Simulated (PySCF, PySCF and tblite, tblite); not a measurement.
**C₈H₁₀O: conformers and averaged spectra**

Which conformers does C₈H₁₀O (`COCc1ccccc1`) populate, and what do their averaged NMR parameters look like?

Computed with tblite 0.8.0 (tight binding) and PySCF 2.14.0 (DFT, with response routines of our own); each step states its level. Atoms count from 0 throughout.

## Step 1: The starting structure

19 atoms, charge 0, multiplicity 1; geometry from: MMFF94s geometry.

Bonds of the start (Å): C0–H10 1.09, C0–H11 1.10, C0–H9 1.09, C0–O1 1.43, C2–C3 1.52, C2–H12 1.09, C2–H13 1.10, C3–C4 1.42, C3–C8 1.39, C4–C5 1.40, C4–H14 1.08, C5–C6 1.39, C5–H15 1.09, C6–C7 1.39, C6–H16 1.09, C7–C8 1.40, C7–H17 1.08, C8–H18 1.09, O1–C2 1.41.

## Step 2: GFN2-xTB relaxation, conformer 1

What the job is given:

```
{"job": {"xc": "GFN2-xTB", "basis": "xTB", "kind": "relax"}, "charge": 0, "multiplicity": 1}
C      2.702700     0.097800     0.494800
O      2.183800    -0.931000    -0.346800
C      1.290300    -0.452600    -1.324500
C     -0.094200    -0.175400    -0.772200
C     -0.720100    -1.127600     0.072300
C     -2.003700    -0.890700     0.566500
C     -2.668900     0.290300     0.240600
C     -2.056500     1.232400    -0.581900
C     -0.777200     0.990100    -1.090000
H      3.386100    -0.346900     1.215300
H      3.234200     0.839100    -0.101600
H      1.884800     0.581500     1.057100
H      1.696600     0.440400    -1.804900
H      1.193100    -1.225000    -2.099700
H     -0.205100    -2.039500     0.325500
H     -2.473500    -1.624900     1.226800
H     -3.665300     0.473500     0.639800
H     -2.589700     2.138400    -0.842500
H     -0.327000     1.739400    -1.735600
```

Launch:

```sh
> OMP_NUM_THREADS=1 python ens_run.py task.json out
```

The driver reads the study from task.json and runs its stages one after another.

The program printed:

```text
step      E/eV     max force
  0    -714.72196    1.001
  1    -714.75591    0.379
  2    -714.76962    0.252
  3    -714.77971    0.208
  4    -714.78350    0.146
  5    -714.78639    0.102
  6    -714.78822    0.094
  7    -714.78948    0.075
  8    -714.79013    0.051
  9    -714.79045    0.043
 10    -714.79067    0.052
 11    -714.79093    0.052
 12    -714.79128    0.053
 13    -714.79165    0.052
 14    -714.79202    0.048
 15    -714.79240    0.056
 16    -714.79281    0.053
 17    -714.79323    0.048
 18    -714.79357    0.056
 19    -714.79388    0.062
 20    -714.79421    0.056
 21    -714.79460    0.051
 22    -714.79499    0.044
 23    -714.79534    0.045
 24    -714.79564    0.050
 25    -714.79590    0.038
 26    -714.79590    0.038
 27    -714.79602    0.031
 28    -714.79621    0.026
 29    -714.79631    0.028
 30    -714.79656    0.035
 31    -714.79673    0.034
 32    -714.79688    0.033
 33    -714.79703    0.039
 34    -714.79724    0.047
 35    -714.79746    0.045
 36    -714.79766    0.031
 37    -714.79783    0.029
 38    -714.79800    0.035
 39    -714.79816    0.031
 40    -714.79829    0.026
 41    -714.79838    0.026
 42    -714.79848    0.025
 43    -714.79861    0.032
 44    -714.79877    0.037
 45    -714.79896    0.034
 46    -714.79919    0.040
 47    -714.79950    0.044
 48    -714.79985    0.042
 49    -714.80017    0.046
 50    -714.80043    0.040
 51    -714.80067    0.038
 52    -714.80089    0.033
 53    -714.80106    0.031
 54    -714.80117    0.029
 55    -714.80126    0.025
 56    -714.80137    0.024
 57    -714.80149    0.028
 58    -714.80158    0.024
 59    -714.80166    0.018
 60    -714.80174    0.022
 61    -714.80181    0.022
 62    -714.80187    0.016
 63    -714.80191    0.017
 64    -714.80195    0.014
 65    -714.80199    0.015
 66    -714.80203    0.014
 67    -714.80206    0.014
 68    -714.80209    0.014
 69    -714.80213    0.013
 70    -714.80215    0.011
 71    -714.80217    0.009
 72    -714.80219    0.009
 73    -714.80220    0.009
 74    -714.80221    0.007
 75    -714.80222    0.007
 76    -714.80223    0.006
 77    -714.80223    0.008
 78    -714.80224    0.007
 79    -714.80224    0.006
 80    -714.80225    0.005
 81    -714.80225    0.004
```

The energy fell by 0.080 eV, and the atoms moved 0.12 Å (root mean square).

**GFN2-xTB relaxation, conformer 2**

What the job is given:

```
{"job": {"xc": "GFN2-xTB", "basis": "xTB", "kind": "relax"}, "charge": 0, "multiplicity": 1}
C     -3.334200    -0.008000     0.587400
O     -1.945300     0.157100     0.738500
C     -1.224800    -0.205200    -0.437800
C      0.252300    -0.029900    -0.251100
C      1.063100     0.367800    -1.305100
C      2.441800     0.485100    -1.155600
C      3.036400     0.190400     0.070200
C      2.250000    -0.225800     1.145500
C      0.866600    -0.350600     0.983500
H     -3.593000    -1.049200     0.371100
H     -3.833100     0.274700     1.523900
H     -3.718000     0.644100    -0.206100
H     -1.447000    -1.245100    -0.690000
H     -1.571100     0.444900    -1.260500
H      0.620100     0.610500    -2.277100
H      3.061700     0.809700    -1.974700
H      4.112300     0.282200     0.201800
H      2.698700    -0.471000     2.099100
H      0.253500    -0.672400     1.829400
```

The program printed:

```text
step      E/eV     max force
  0    -714.67451    1.304
  1    -714.71174    0.423
  2    -714.72265    0.241
  3    -714.73069    0.170
  4    -714.73332    0.133
  5    -714.73508    0.099
  6    -714.73622    0.084
  7    -714.73750    0.091
  8    -714.73855    0.068
  9    -714.73928    0.072
 10    -714.73976    0.060
 11    -714.74018    0.043
 12    -714.74060    0.049
 13    -714.74093    0.033
 14    -714.74093    0.033
 15    -714.74105    0.026
 16    -714.74125    0.028
 17    -714.74132    0.025
 18    -714.74146    0.035
 19    -714.74156    0.031
 20    -714.74167    0.030
 21    -714.74181    0.036
 22    -714.74198    0.040
 23    -714.74215    0.049
 24    -714.74234    0.050
 25    -714.74252    0.041
 26    -714.74269    0.037
 27    -714.74283    0.027
 28    -714.74295    0.025
 29    -714.74303    0.019
 30    -714.74308    0.015
 31    -714.74312    0.013
 32    -714.74317    0.018
 33    -714.74323    0.021
 34    -714.74331    0.019
 35    -714.74337    0.016
 36    -714.74342    0.018
 37    -714.74345    0.020
 38    -714.74347    0.017
 39    -714.74350    0.016
 40    -714.74353    0.012
 41    -714.74356    0.015
 42    -714.74360    0.018
 43    -714.74364    0.017
 44    -714.74368    0.013
 45    -714.74370    0.010
 46    -714.74372    0.011
 47    -714.74374    0.011
 48    -714.74376    0.009
 49    -714.74377    0.010
 50    -714.74379    0.011
 51    -714.74380    0.007
 52    -714.74381    0.006
 53    -714.74382    0.005
 54    -714.74382    0.007
 55    -714.74383    0.008
 56    -714.74383    0.005
 57    -714.74384    0.006
 58    -714.74385    0.007
 59    -714.74385    0.008
 60    -714.74386    0.006
 61    -714.74387    0.006
 62    -714.74387    0.007
 63    -714.74388    0.009
 64    -714.74390    0.011
 65    -714.74392    0.011
 66    -714.74395    0.017
 67    -714.74399    0.021
 68    -714.74405    0.025
 69    -714.74414    0.025
 70    -714.74426    0.027
 71    -714.74439    0.034
 72    -714.74453    0.037
 73    -714.74470    0.034
 74    -714.74490    0.041
 75    -714.74510    0.058
 76    -714.74520    0.057
 77    -714.74553    0.041
 78    -714.74574    0.030
 79    -714.74590    0.035
 80    -714.74605    0.029
 81    -714.74619    0.032
 82    -714.74635    0.025
 83    -714.74655    0.024
 84    -714.74672    0.025
 85    -714.74679    0.016
 86    -714.74681    0.040
 87    -714.74690    0.020
 88    -714.74695    0.016
 89    -714.74711    0.012
 90    -714.74718    0.020
 91    -714.74724    0.023
 92    -714.74731    0.020
 93    -714.74737    0.017
 94    -714.74743    0.014
 95    -714.74748    0.015
 96    -714.74751    0.020
 97    -714.74753    0.037
 98    -714.74758    0.013
 99    -714.74761    0.012
100    -714.74764    0.015
101    -714.74766    0.013
102    -714.74768    0.013
103    -714.74771    0.012
104    -714.74775    0.011
105    -714.74778    0.015
106    -714.74783    0.018
107    -714.74776    0.041
108    -714.74789    0.010
109    -714.74791    0.008
110    -714.74794    0.016
111    -714.74795    0.010
112    -714.74796    0.006
113    -714.74798    0.005
114    -714.74798    0.005
115    -714.74799    0.005
116    -714.74799    0.005
117    -714.74800    0.006
118    -714.74800    0.005
119    -714.74801    0.005
120    -714.74801    0.004
121    -714.74801    0.002
```

The energy fell by 0.073 eV, and the atoms moved 0.36 Å (root mean square).

## Step 3: GFN2-xTB relaxation, conformer 3

What the job is given:

```
{"job": {"xc": "GFN2-xTB", "basis": "xTB", "kind": "relax"}, "charge": 0, "multiplicity": 1}
C     -3.308700    -0.056800    -0.328100
O     -1.918400    -0.222000    -0.462000
C     -1.205600     0.346400     0.650300
C      0.260400     0.138000     0.440400
C      0.877800    -1.034200     0.937500
C      2.241100    -1.240400     0.735900
C      3.007600    -0.288900     0.052700
C      2.406800     0.864900    -0.436500
C      1.038500     1.065600    -0.248800
H     -3.689400    -0.546800     0.582900
H     -3.575900     1.008200    -0.310500
H     -3.803400    -0.516600    -1.192300
H     -1.435900     1.425000     0.719100
H     -1.537100    -0.114400     1.583200
H      0.290100    -1.778100     1.452300
H      2.712800    -2.143400     1.127500
H      4.071300    -0.452800    -0.093100
H      2.989300     1.588000    -0.984000
H      0.568900     1.967600    -0.650300
```

The program printed:

```text
step      E/eV     max force
  0    -714.67046    1.125
  1    -714.70380    0.393
  2    -714.71323    0.234
  3    -714.72044    0.174
  4    -714.72296    0.137
  5    -714.72435    0.103
  6    -714.72526    0.073
  7    -714.72595    0.060
  8    -714.72635    0.041
  9    -714.72656    0.038
 10    -714.72656    0.038
 11    -714.72663    0.027
 12    -714.72679    0.021
 13    -714.72684    0.018
 14    -714.72695    0.022
 15    -714.72703    0.023
 16    -714.72711    0.023
 17    -714.72718    0.024
 18    -714.72724    0.019
 19    -714.72730    0.017
 20    -714.72734    0.012
 21    -714.72738    0.016
 22    -714.72742    0.018
 23    -714.72748    0.019
 24    -714.72756    0.020
 25    -714.72764    0.018
 26    -714.72769    0.017
 27    -714.72773    0.022
 28    -714.72777    0.022
 29    -714.72782    0.020
 30    -714.72786    0.020
 31    -714.72790    0.017
 32    -714.72793    0.017
 33    -714.72797    0.019
 34    -714.72801    0.018
 35    -714.72804    0.017
 36    -714.72809    0.015
 37    -714.72815    0.021
 38    -714.72820    0.017
 39    -714.72823    0.008
 40    -714.72824    0.007
 41    -714.72825    0.009
 42    -714.72826    0.010
 43    -714.72827    0.009
 44    -714.72828    0.006
 45    -714.72828    0.005
 46    -714.72829    0.006
 47    -714.72829    0.006
 48    -714.72829    0.005
 49    -714.72830    0.002
```

Gain 0.058 eV; displacement 0.04 Å root mean square.

## Step 4: Shieldings, conformer 1: wB97X-D/pcSseg-1 in chloroform

What the job is given:

```
{"job": {"xc": "wB97X-D", "basis": "pcSseg-1", "solvent": "chloroform", "kind": "nmr", "pop": true}, "charge": 0, "multiplicity": 1}
C      2.556398     0.074962     0.526517
O      2.215171    -0.912179    -0.413356
C      1.288129    -0.464917    -1.379250
C     -0.080652    -0.179374    -0.808556
C     -0.665067    -1.096735     0.056470
C     -1.913101    -0.851457     0.598599
C     -2.592894     0.311643     0.276583
C     -2.017065     1.229160    -0.584975
C     -0.763766     0.987268    -1.121254
H      3.277481    -0.378730     1.203337
H      3.012602     0.945096     0.036785
H      1.681687     0.411044     1.095723
H      1.675322     0.430153    -1.890969
H      1.222692    -1.281211    -2.106624
H     -0.124065    -1.998280     0.304225
H     -2.357788    -1.569102     1.272430
H     -3.568793     0.503262     0.697797
H     -2.542059     2.139387    -0.835662
H     -0.314038     1.709258    -1.788699
```

The program printed:

```text
coarse grid: 15976 points
cycle   1  E = -385.7640234539  dE =  1.832e+00  |g| = 5.783e-01  |ddm| = 4.056e+00
cycle   2  E = -385.7675479915  dE = -3.525e-03  |g| = 6.244e-01  |ddm| = 1.024e+00
cycle   3  E = -385.8320241356  dE = -6.448e-02  |g| = 5.350e-02  |ddm| = 4.888e-01
cycle   4  E = -385.8326069731  dE = -5.828e-04  |g| = 2.103e-02  |ddm| = 7.694e-02
cycle   5  E = -385.8327154791  dE = -1.085e-04  |g| = 4.470e-03  |ddm| = 2.967e-02
cycle   6  E = -385.8327207390  dE = -5.260e-06  |g| = 1.016e-03  |ddm| = 5.798e-03
final grid: 154592 points
cycle   7  E = -385.9023729993  dE = -1.901e-04  |g| = 3.651e-03  |ddm| = 5.587e-02
cycle   8  E = -385.9023758773  dE = -2.878e-06  |g| = 2.463e-03  |ddm| = 8.853e-03
cycle   9  E = -385.9023769777  dE = -1.100e-06  |g| = 8.591e-04  |ddm| = 2.999e-03
cycle  10  E = -385.9023771243  dE = -1.466e-07  |g| = 2.551e-04  |ddm| = 1.215e-03
cycle  11  E = -385.9023771388  dE = -1.443e-08  |g| = 4.037e-05  |ddm| = 2.852e-04
cycle  12  E = -385.9023771396  dE = -8.048e-10  |g| = 1.646e-05  |ddm| = 1.337e-04
converged SCF energy = -385.9023771396

GIAO shielding tensors (ppm)
atom      isotropic    diamagn.    paramagn.     s11        s22        s33       span
  0 C      128.886     246.856    -117.970     96.040    109.875    180.744     84.703
  1 O      312.698     396.250     -83.551    269.618    317.845    350.633     81.014
  2 C      109.277     241.502    -132.225     82.285     99.311    146.234     63.949
  3 C       39.650     264.504    -224.854    -63.612     10.599    171.963    235.574
  4 C       52.115     251.876    -199.761    -59.179     34.640    180.884    240.063
  5 C       51.340     254.428    -203.088    -62.243     36.441    179.822    242.065
  6 C       52.526     254.514    -201.988    -59.040     36.858    179.761    238.801
  7 C       52.011     254.376    -202.364    -60.822     37.737    179.119    239.941
  8 C       51.538     252.062    -200.524    -58.629     44.650    168.594    227.223
  9 H       28.131      28.747      -0.615     24.140     25.564     34.690     10.549
 10 H       28.748      29.563      -0.815     25.449     25.792     35.004      9.555
 11 H       28.739      32.150      -3.410     24.285     29.114     32.819      8.534
 12 H       27.547      30.977      -3.430     22.338     28.401     31.903      9.565
 13 H       26.581      28.519      -1.938     23.175     26.080     30.489      7.314
 14 H       23.780      33.152      -9.373     19.965     22.217     29.158      9.193
 15 H       23.938      30.684      -6.745     20.520     24.364     26.931      6.412
 16 H       24.090      29.698      -5.608     20.807     24.778     26.685      5.878
 17 H       24.061      30.025      -5.964     20.669     24.603     26.912      6.243
 18 H       24.167      33.007      -8.840     20.686     23.478     28.337      7.651
```

Wall time 32 s (1 thread of AMD EPYC 9R45, shared host); peak memory 1.1 GiB.

Key values: HOMO -8.98 eV, LUMO 1.42 eV; dipole 1.53 D.

Orbitals, density, ELF and potential are computed afterwards from the orbital file.

Frontier orbitals at wB97X-D/pcSseg-1, with the share of their density that lies nearest to each atom:

| orbital | energy (eV) | lies on |
| --- | --- | --- |
| HOMO | -8.98 | C3, C6 about 25 % each; C4, C7 about 12 % each |
| LUMO | 1.42 | 4 C atoms about 17 % each |

ELF in a plane through or near 6 of the atoms.

Ten even steps from '0' (0.00) to '9' (1.00):
```
0000000000000000000000000000
0000000000000000000000000000
0000000000000000000000000000
0000000000000100005620000000
0000000000006960039960000000
0000000000019994049960000000
0000000145108996447730000000
0000003688602732875520000000
0000015888600442776642000000
0000016887746587202553100000
0000004777239315101553100000
0000000006657688544542000000
0000000039982166676531000000
0000000099990067543310000000
0000000069950398411100000000
0000000002100498200000000000
0000000000000154000000000000
0000000000000000000000000000
0000000000000000000000000000
0000000000000000000000000000
```
The map spans 12.5 Å across and 9.8 Å up, centred on the molecule. Atoms in the plane (x, y in Å): O1 (-2.3, 0.5), C2 (-1.4, -0.4), C3 (0.0, -0.2), C4 (0.6, 1.1), H12 (-1.7, -1.5), H14 (-0.1, 1.9).

log10 of the density (e/Å³) in the same plane.

Ten even steps from ' ' (-4.0) to '@' (0.7):
```
                                                        
                                                        
                          ..........::::..              
                      ::::--------======--::..          
                  ..::--==++++====++**++==--..          
            ::----==--==**####******##**++==::..        
          ::--==++++++++**%%%%%%########++==--::        
        ..--++**%%%%##****%%@@@@%%%%%%##**++==--..      
        ::==**%%@@@@%%****##@@@@%%%%####**++==--::      
        ::==**%%@@@@%%%%%%%%@@%%##****##**++==--::      
        ::==++##%%%%@@@@%%@@@@%%##********++==--::      
        ..::==++**%%@@%%%%%%%%%%######****++==--..      
          ..--==**%%@@%%####%%%%%%####**++==--::..      
          ..::==++##%%##****######****++++==--..        
            ..--==****++++++####**++++====--::..        
              ..::--------==++++++==------::..          
                ....::::::--====----::::....            
                        ....::::....                    
                                                        
                                                        
```
The map spans 12.5 Å across and 9.8 Å up, centred on the molecule. Atoms in the plane (x, y in Å): O1 (-2.3, 0.5), C2 (-1.4, -0.4), C3 (0.0, -0.2), C4 (0.6, 1.1), H12 (-1.7, -1.5), H14 (-0.1, 1.9).

On the surface of density 0.002 e/bohr³ the electrostatic potential runs from -1.56 V near O1 to 0.92 V near H18.

## Step 5: Single-point energy, conformer 1: B3LYP/def2-SVP in chloroform

Changed since step 4:

```diff
@@ -1,2 +1,2 @@
-{"job": {"xc": "wB97X-D", "basis": "pcSseg-1", "solvent": "chloroform", "kind": "nmr", "pop": true}, "charge": 0, "multiplicity": 1}
+{"job": {"xc": "B3LYP", "basis": "def2-SVP", "solvent": "chloroform", "kind": "sp"}, "charge": 0, "multiplicity": 1}
 C      2.556398     0.074962     0.526517
```

The program printed:

```text
coarse grid: 15976 points
cycle   1  E = -385.6384500627  dE =  1.298e+00  |g| = 6.060e-01  |ddm| = 5.415e+00
cycle   2  E = -385.5777934402  dE =  6.066e-02  |g| = 8.450e-01  |ddm| = 1.708e+00
cycle   3  E = -385.7178880009  dE = -1.401e-01  |g| = 1.032e-01  |ddm| = 1.041e+00
cycle   4  E = -385.7199678466  dE = -2.080e-03  |g| = 3.382e-02  |ddm| = 1.426e-01
cycle   5  E = -385.7202408774  dE = -2.730e-04  |g| = 8.699e-03  |ddm| = 5.124e-02
cycle   6  E = -385.7202546423  dE = -1.376e-05  |g| = 4.777e-03  |ddm| = 1.446e-02
cycle   7  E = -385.7202609772  dE = -6.335e-06  |g| = 4.671e-04  |ddm| = 5.331e-03
final grid: 154592 points
cycle   8  E = -385.8019385819  dE = -4.925e-05  |g| = 6.384e-03  |ddm| = 6.116e-02
cycle   9  E = -385.8019349931  dE =  3.589e-06  |g| = 7.788e-03  |ddm| = 1.482e-02
cycle  10  E = -385.8019488979  dE = -1.390e-05  |g| = 1.086e-03  |ddm| = 8.079e-03
cycle  11  E = -385.8019491317  dE = -2.338e-07  |g| = 1.317e-04  |ddm| = 1.250e-03
cycle  12  E = -385.8019491348  dE = -3.100e-09  |g| = 3.961e-05  |ddm| = 2.104e-04
cycle  13  E = -385.8019491351  dE = -3.035e-10  |g| = 1.856e-05  |ddm| = 6.138e-05
converged SCF energy = -385.8019491351
```

It took 6.9 s on 1 thread of AMD EPYC 9R45, shared host; peak memory 0.79 GiB.

This run: HOMO -6.84 eV, LUMO -0.31 eV; dipole 1.38 D.

[end of part 1 of 4]
